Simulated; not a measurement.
# H₄SSn, SMILES [SH][SnH3]: vertical and adiabatic energies of changing the electron count

Computed with the DFT code, driven from Python.

Run as a notebook:

```python
import itertools

import dft
from ase import Atoms
from ase.data import atomic_numbers, covalent_radii
import numpy as np

atoms = Atoms(["S", "Sn", "H", "H", "H", "H"], positions=[
    (1.0926, -0.9649, 1.3116),
    (-0.3142, 0.454, -0.1514),
    (1.0996, -1.9373, 0.3192),
    (-1.7092, -0.3878, -0.5597),
    (0.5823, 0.804, -1.6331),
    (-0.709, 1.968, 0.6671),
])
molecule = dft.Crystal.molecule_from_ase(atoms)
```

```python
setup = molecule.calculation().basis(gaussian="def2-TZVP").functional("PBE")
symbols = [site.symbol for site in molecule.cartesian_sites]
start = np.array([site.position_ang for site in molecule.cartesian_sites], dtype=float)
r = setup.relax(force_tolerance=0.01, max_steps=100).run(threads=1, pin="off").report
end = np.array(r["positions_ang"])
```

```python
minimum = dft.Crystal.molecule()
for symbol, place in zip(symbols, end):
    minimum = minimum.atom(symbol, place.tolist())
ion = (
    minimum.calculation()
    .basis(gaussian="def2-TZVP")
    .functional("PBE")
    .charge(1)  # electrons removed from the neutral system
    .spin("collinear", total=1)  # two spin channels
)
vertical = ion.run(threads=1, pin="off").report
settled = ion.relax(force_tolerance=0.01, max_steps=80).run(threads=1, pin="off").report
print(f"vertical ionisation energy   {vertical['free_energy_ev'] - r['free_energy_ev']:.3f} eV")
print(f"adiabatic, no zero point     {settled['free_energy_ev'] - r['free_energy_ev']:.3f} eV")
print(f"relaxation energy of the ion {vertical['free_energy_ev'] - settled['free_energy_ev']:.3f} eV")
ionised = np.array(settled["positions_ang"])
# pairs closer than 1.2 times the sum of covalent radii, before or after
radius = [covalent_radii[atomic_numbers[s]] for s in symbols]
span = lambda where, i, j: np.linalg.norm(where[i] - where[j])
bonded = [(i, j) for i, j in itertools.combinations(range(len(symbols)), 2) if min(span(end, i, j), span(ionised, i, j)) < 1.2 * (radius[i] + radius[j])]
print("pair        before    after (A)")
for i, j in bonded:
    print(f"{symbols[i]}{i}-{symbols[j]}{j}".ljust(10), f"{span(end, i, j):8.4f} {span(ionised, i, j):8.4f}")
for first, second in list(itertools.combinations(bonded, 2)):
    shared = set(first) & set(second)
    if shared and symbols[(j := shared.pop())] != "H":
        i, k = sorted((set(first) | set(second)) - {j})
        u, v = ionised[i] - ionised[j], ionised[k] - ionised[j]
        angle = np.degrees(np.arccos(np.clip(u @ v / np.linalg.norm(u) / np.linalg.norm(v), -1, 1)))
        print(f"final angle {symbols[i]}{i}-{symbols[j]}{j}-{symbols[k]}{k}: {angle:.2f} deg")
```

    vertical ionisation energy   9.295 eV
    adiabatic, no zero point     9.125 eV
    relaxation energy of the ion 0.170 eV
    pair        before    after (A)
    S0-Sn1       2.4293   2.5790
    S0-H2        1.3540   1.3655
    Sn1-H3       1.7204   1.7113
    Sn1-H4       1.7206   1.7122
    Sn1-H5       1.7150   1.6959
    final angle Sn1-S0-H2: 95.03 deg
    final angle S0-Sn1-H3: 98.50 deg
    final angle S0-Sn1-H4: 98.08 deg
    final angle S0-Sn1-H5: 100.08 deg
    final angle H3-Sn1-H4: 113.96 deg
    final angle H3-Sn1-H5: 119.62 deg
    final angle H4-Sn1-H5: 119.34 deg

Notes:
- The energies are electronic: no zero-point or thermal terms, and the basis set is short of its limit. The product may relax into another structure. The relaxation finds the nearest minimum, so the adiabatic value is an upper bound.
- def2 sets replace the cores of elements past krypton by effective core potentials.
- Wall time of the script: 47 s on 1 thread of Arm Neoverse V2, on a shared host, peak memory 0.29 GiB.
